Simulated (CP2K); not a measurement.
**singlet InCl2O−: levels of theory compared**

Wanted: a comparison of 3 runs (PBE0/TZV2P-MOLOPT-PBE0-GTH, PM3, GFN1-xTB) of singlet InCl2O−. 

The calculation is run with CP2K 2026.2.

4 further runs of the same task are left out: 3 that didn't finish, 1 set aside as unsound or not needed. Runs told in other sessions of the task aren't counted.

## 1. Starting point

InCl2O−: 4 atoms, total charge -1, spin state singlet. SMILES of the parent species: `[O][In]([Cl])[Cl]`. The shape is that of a PBE0-D4/def2-TZVP optimisation. That shape belongs to the parent species and isn't relaxed for this state.

Bond lengths: O1–In2 1.989 Å, In2–Cl3 2.293 Å, In2–Cl4 2.293 Å. Angles: O1–In2–Cl3 119.2°, O1–In2–Cl4 119.2°, Cl3–In2–Cl4 121.6°.

## 2. A single-point energy at PBE0/TZV2P-MOLOPT-PBE0-GTH (core potential) (run 1)

Contents of molecule.xyz:

```xyz
4

O      0.606300     1.014000     1.667600
In     0.031700     0.016000     0.045400
Cl     0.741600    -2.145000    -0.248200
Cl    -1.324100     1.054700    -1.485200
```

Contents of gas.inp:

```
&FORCE_EVAL
   METHOD QUICKSTEP
   &DFT
      BASIS_SET_FILE_NAME BASIS_MOLOPT_UZH
      BASIS_SET_FILE_NAME BASIS_ADMM_UZH
      POTENTIAL_FILE_NAME POTENTIAL_UZH
      CHARGE -1
      # Quickstep
      &QS
         METHOD GPW
         EPS_DEFAULT 1.0E-10
      &END QS
      &MGRID
         CUTOFF 400
         REL_CUTOFF 50
         NGRIDS 4
      &END MGRID
      &POISSON
         PERIODIC NONE
         POISSON_SOLVER WAVELET
      &END POISSON
      # self-consistent field
      &SCF
         SCF_GUESS ATOMIC
         EPS_SCF 1.0E-06
         MAX_SCF 150
         ADDED_MOS 3
         &DIAGONALIZATION
            ALGORITHM STANDARD
         &END DIAGONALIZATION
         &MIXING
            METHOD DIRECT_P_MIXING
            ALPHA 0.4
         &END MIXING
      &END SCF
      # functional
      &XC
         &XC_FUNCTIONAL
            &PBE
               SCALE_X 0.75
               SCALE_C 1.0
            &END PBE
         &END XC_FUNCTIONAL
         # exact exchange
         &HF
            FRACTION 0.25
            &SCREENING
               EPS_SCHWARZ 1.0E-09
            &END SCREENING
            &MEMORY
               MAX_MEMORY 1050
            &END MEMORY
         &END HF
      &END XC
      &AUXILIARY_DENSITY_MATRIX_METHOD
         ADMM_TYPE ADMMS
         EXCH_CORRECTION_FUNC PBEX
      &END AUXILIARY_DENSITY_MATRIX_METHOD
      # extra output
      &PRINT
         &MOMENTS
            PERIODIC F
            REFERENCE COM
            MAX_MOMENT 1
         &END MOMENTS
         &MO ON
            ENERGIES T
            OCCUPATION_NUMBERS T
            NDIGITS 6
            &EACH
               QS_SCF 0
            &END EACH
            ADD_LAST NUMERIC
         &END MO
         &HIRSHFELD OFF
         &END HIRSHFELD
      &END PRINT
   &END DFT
   &SUBSYS
      # vacuum box
      &CELL
         ABC 13.2 13.2 13.2
         PERIODIC NONE
      &END CELL
      &TOPOLOGY
         COORD_FILE_NAME molecule.xyz
         COORD_FILE_FORMAT XYZ
         &CENTER_COORDINATES
         &END CENTER_COORDINATES
      &END TOPOLOGY
      &KIND O
         BASIS_SET ORB TZV2P-MOLOPT-PBE0-GTH-q6
         BASIS_SET AUX_FIT admm-tzp-q6
         POTENTIAL GTH-PBE0-q6
      &END KIND
      &KIND In
         BASIS_SET ORB TZV2P-MOLOPT-PBE0-GTH-q13
         BASIS_SET AUX_FIT admm-tzp-q13
         POTENTIAL GTH-PBE0-q13
      &END KIND
      &KIND Cl
         BASIS_SET ORB TZV2P-MOLOPT-PBE0-GTH-q7
         BASIS_SET AUX_FIT admm-tzp-q7
         POTENTIAL GTH-PBE0-q7
      &END KIND
   &END SUBSYS
&END FORCE_EVAL

&GLOBAL
   PROJECT gas
   RUN_TYPE ENERGY
   PRINT_LEVEL MEDIUM
&END GLOBAL
```

On the command line:

```
$ OMP_NUM_THREADS=1 cp2k.psmp -i gas.inp > gas.out 2>&1
```

Output:

```text
CP2K| version string:                                       CP2K version 2026.2
[...]
 GLOBAL| Method name                                                        CP2K
[...]
 GLOBAL| Run type                                                         ENERGY
[...]
 DFT| Spin restricted Kohn-Sham (RKS) calculation                            RKS
 DFT| Multiplicity                                                             1
[...]
 DFT| Charge                                                                  -1
[...]
 FUNCTIONAL| PBE:
 QS| Method:                                                                 GPW
[...]
 QS| Density cutoff [a.u.]:                                                200.0
[...]
 QS| Relative density cutoff [a.u.]:                                        25.0
[...]
                             - Atoms:                                          4
[...]
                             - Spherical basis functions:                    128
[...]
 Number of electrons:                                                         34
[...]
     1 P_Mix/Diag. 0.40E+00    8.8     1.62436971      -100.8354010778 -1.01E+02
[...]
    19 DIIS/Diag.  0.41E-06    6.2     0.00000046      -102.9098949003 -3.98E-13
  *** SCF run converged in    19 steps ***
[...]
  Overlap energy of the core charge distribution:               0.00000000818075
  Self energy of the core charge distribution:               -197.71647581051963
  Core Hamiltonian energy:                                     54.83938889169153
  Hartree energy:                                              56.61513643452745
  Exchange-correlation energy:                                -13.06714633514966
  Hartree-Fock Exchange energy:                                -3.58079808905723
  Total energy:                                              -102.90989490032682
[...]
                     Mulliken Population Analysis
 #  Atom  Element  Kind  Atomic population                           Net charge
       1     O        1          6.840152                             -0.840152
       2     In       2         12.158445                              0.841555
       3     Cl       3          7.500705                             -0.500705
       4     Cl       3          7.500697                             -0.500697
 # Total charge                             34.000000                 -1.000000
[...]
  Dipole moment [Debye]
    X= -0.1357410E+01 Y= -0.2357526E+01 Z= -0.3831714E+01  Total=      4.6992039
 ENERGY| Total FORCE_EVAL ( QS ) energy [hartree]           -102.909894900326819
[...]
```

It took 2.1 min on 1 thread of Arm Neoverse V1, shared host; peak memory 1.8 GiB.

## 3. The energy at PM3 (run 2)

Contents of calc.inp:

```
&GLOBAL
  PROJECT calc
  RUN_TYPE ENERGY
  PRINT_LEVEL MEDIUM
&END GLOBAL

&FORCE_EVAL
  METHOD QS
  &DFT
    CHARGE -1
    MULTIPLICITY 1
    &QS
      METHOD PM3
      EPS_DEFAULT 1.0E-10
      &SE
        &COULOMB
          CUTOFF [angstrom] 50
          RC_RANGE [angstrom] 0
        &END COULOMB
        &EXCHANGE
          CUTOFF [angstrom] 50
          RC_RANGE [angstrom] 0
        &END EXCHANGE
      &END SE
    &END QS
    &POISSON
      PERIODIC NONE
      POISSON_SOLVER ANALYTIC
    &END POISSON
    &SCF
      SCF_GUESS ATOMIC
      EPS_SCF 1.0E-06
      MAX_SCF 50
      &OT ON
        MINIMIZER DIIS
        PRECONDITIONER FULL_ALL
      &END OT
      &OUTER_SCF
        EPS_SCF 1.0E-06
        MAX_SCF 5
      &END OUTER_SCF
    &END SCF
    &PRINT
      &MOMENTS
        PERIODIC F
        REFERENCE COM
        MAX_MOMENT 1
      &END MOMENTS
      &MO_CUBES
        NLUMO 5
        NHOMO -1
        WRITE_CUBE F
      &END MO_CUBES
      &HIRSHFELD OFF
      &END HIRSHFELD
    &END PRINT
  &END DFT
  &SUBSYS
    &CELL
      ABC [angstrom] 18.1 19.2 19.2
      PERIODIC NONE
    &END CELL
    &COORD
      UNIT bohr
      O      1.1457409     1.9161823     3.1513073
      In     0.0599043     0.0302356     0.0857936
      Cl     1.4014209    -4.0534625    -0.4690300
      Cl    -2.5021864     1.9930941    -2.8066212
    &END COORD
    &TOPOLOGY
      &CENTER_COORDINATES
      &END CENTER_COORDINATES
    &END TOPOLOGY
  &END SUBSYS
&END FORCE_EVAL
```

On the command line:

```
$ OMP_NUM_THREADS=1 cp2k.psmp calc.inp > calc.out
```

Output:

```text
CP2K| version string:                                       CP2K version 2026.2
[...]
 GLOBAL| Method name                                                        CP2K
[...]
 GLOBAL| Run type                                                         ENERGY
[...]
                             - Atoms:                                          4
[...]
                             - Spherical basis functions:                     16
[...]
 Number of electrons:                                                         24
[...]
     1 OT DIIS     0.15E+00    0.0     0.28472397       -34.1075455102 -3.41E+01
[...]
    34 OT DIIS     0.15E+00    0.0     0.00000095       -36.1523568993 -1.06E-10
  *** SCF run converged in    34 steps ***
  Core-core repulsion energy [eV]:                            820.68673724246116
  Core Hamiltonian energy [eV]:                             -1548.81595159164203
  Two-electron integral energy [eV]:                         -511.25289311220826
  Electronic energy [eV]:                                   -1804.44239814774619
  Total energy [eV]:                                         -983.75566090528503
  Atomic reference energy [eV]:                               979.31924039097430
  Heat of formation [kcal/mol]:                              -102.30629557839016
[...]
 SE_DIPOLE| Moment [Debye]          0.87983875       1.52763579       2.48354419
 SE_DIPOLE| Derivative [a.u.]       0.00000000       0.00000000       0.00000000
 *** WARNING in qs_scf_post_se.F:140 :: Printing of MO cube files not ***
 *** implemented for Semi-Empirical method.                           ***
 ENERGY| Total FORCE_EVAL ( QS ) energy [hartree]            -36.152356899271020
[...]
```

Wall time 0.5 s (1 thread of Arm Neoverse V1, shared host).

## 4. A single-point energy at GFN1-xTB (run 3)

molecule.xyz is that of step 2.

Contents of job.inp:

```
&FORCE_EVAL
  METHOD QUICKSTEP
  &DFT
    CHARGE -1
    MULTIPLICITY 1
    &QS
      METHOD XTB
      EPS_DEFAULT 1.0E-10
      &XTB
        GFN_TYPE 1
        CHECK_ATOMIC_CHARGES F
      &END XTB
    &END QS
    &POISSON
      PERIODIC NONE
      POISSON_SOLVER ANALYTIC
    &END POISSON
    &SCF
      SCF_GUESS ATOMIC
      EPS_SCF 1.0E-07
      MAX_SCF 40
      &OT ON
        MINIMIZER CG
        PRECONDITIONER FULL_SINGLE_INVERSE
      &END OT
      &OUTER_SCF
        EPS_SCF 1.0E-07
        MAX_SCF 10
      &END OUTER_SCF
    &END SCF
    &PRINT
      &MOMENTS
        PERIODIC F
        REFERENCE COM
        MAX_MOMENT 1
      &END MOMENTS
      &MO_CUBES
        NLUMO 3
        NHOMO -1
        WRITE_CUBE F
      &END MO_CUBES
      &HIRSHFELD OFF
      &END HIRSHFELD
    &END PRINT
  &END DFT
  &SUBSYS
    &CELL
      ABC [angstrom] 10.1 11.2 11.2
      PERIODIC NONE
    &END CELL
    &TOPOLOGY
      COORD_FILE_NAME molecule.xyz
      COORD_FILE_FORMAT XYZ
      &CENTER_COORDINATES
      &END CENTER_COORDINATES
    &END TOPOLOGY
  &END SUBSYS
&END FORCE_EVAL

&GLOBAL
  PROJECT_NAME job
  RUN_TYPE ENERGY
  PRINT_LEVEL MEDIUM
&END GLOBAL
```

On the command line:

```
$ OMP_NUM_THREADS=1 cp2k.psmp -i job.inp > job.out 2>&1
```

Output:

```text
CP2K| version string:                                       CP2K version 2026.2
[...]
 GLOBAL| Method name                                                        CP2K
[...]
 GLOBAL| Run type                                                         ENERGY
[...]
                             - Atoms:                                          4
[...]
                             - Spherical basis functions:                     31
[...]
 Number of electrons:                                                         24
[...]
     1 OT CG       0.80E-01    0.0     0.15020054       -14.6625058187 -1.47E+01
[...]
    16 OT CG       0.10E+00    0.0     0.00000004       -15.0132611382 -4.74E-13
  *** SCF run converged in    16 steps ***
[...]
 TB_DIPOLE| Moment [Debye]         -1.13789080      -1.97549166      -3.21157312
 TB_DIPOLE| Derivative [a.u.]       0.00000000       0.00000000       0.00000000
[...]
 ENERGY| Total FORCE_EVAL ( QS ) energy [hartree]            -15.013261138210160
[...]
```

It took 0.5 s on 1 thread of Arm Neoverse V1, shared host.

## 5. All runs side by side

| run | level | core potential | scheme | energy (Eh) | HOMO energy (eV) | wall time |
| --- | --- | --- | --- | --- | --- | --- |
| 1 | PBE0/TZV2P-MOLOPT-PBE0-GTH (core potential) | GTH-PBE0 | GPW | -102.909895 | -1.39 | 2.1 min |
| 2 | PM3 | – | – | -36.152357 | – | 0.5 s |
| 3 | GFN1-xTB | – | – | -15.013261 | -6.00 | 0.5 s |

## 6. Results

```
                quantity         value
     run 3: total energy  -15.01326 Eh
      run 3: HOMO energy      -6.00 eV
run 3: dispersion energy  -3.64 kJ/mol
```

Force-field and semi-empirical energies have zeros of their own, so their totals don't compare. All runs together took 2.1 min, the longest 2.1 min.
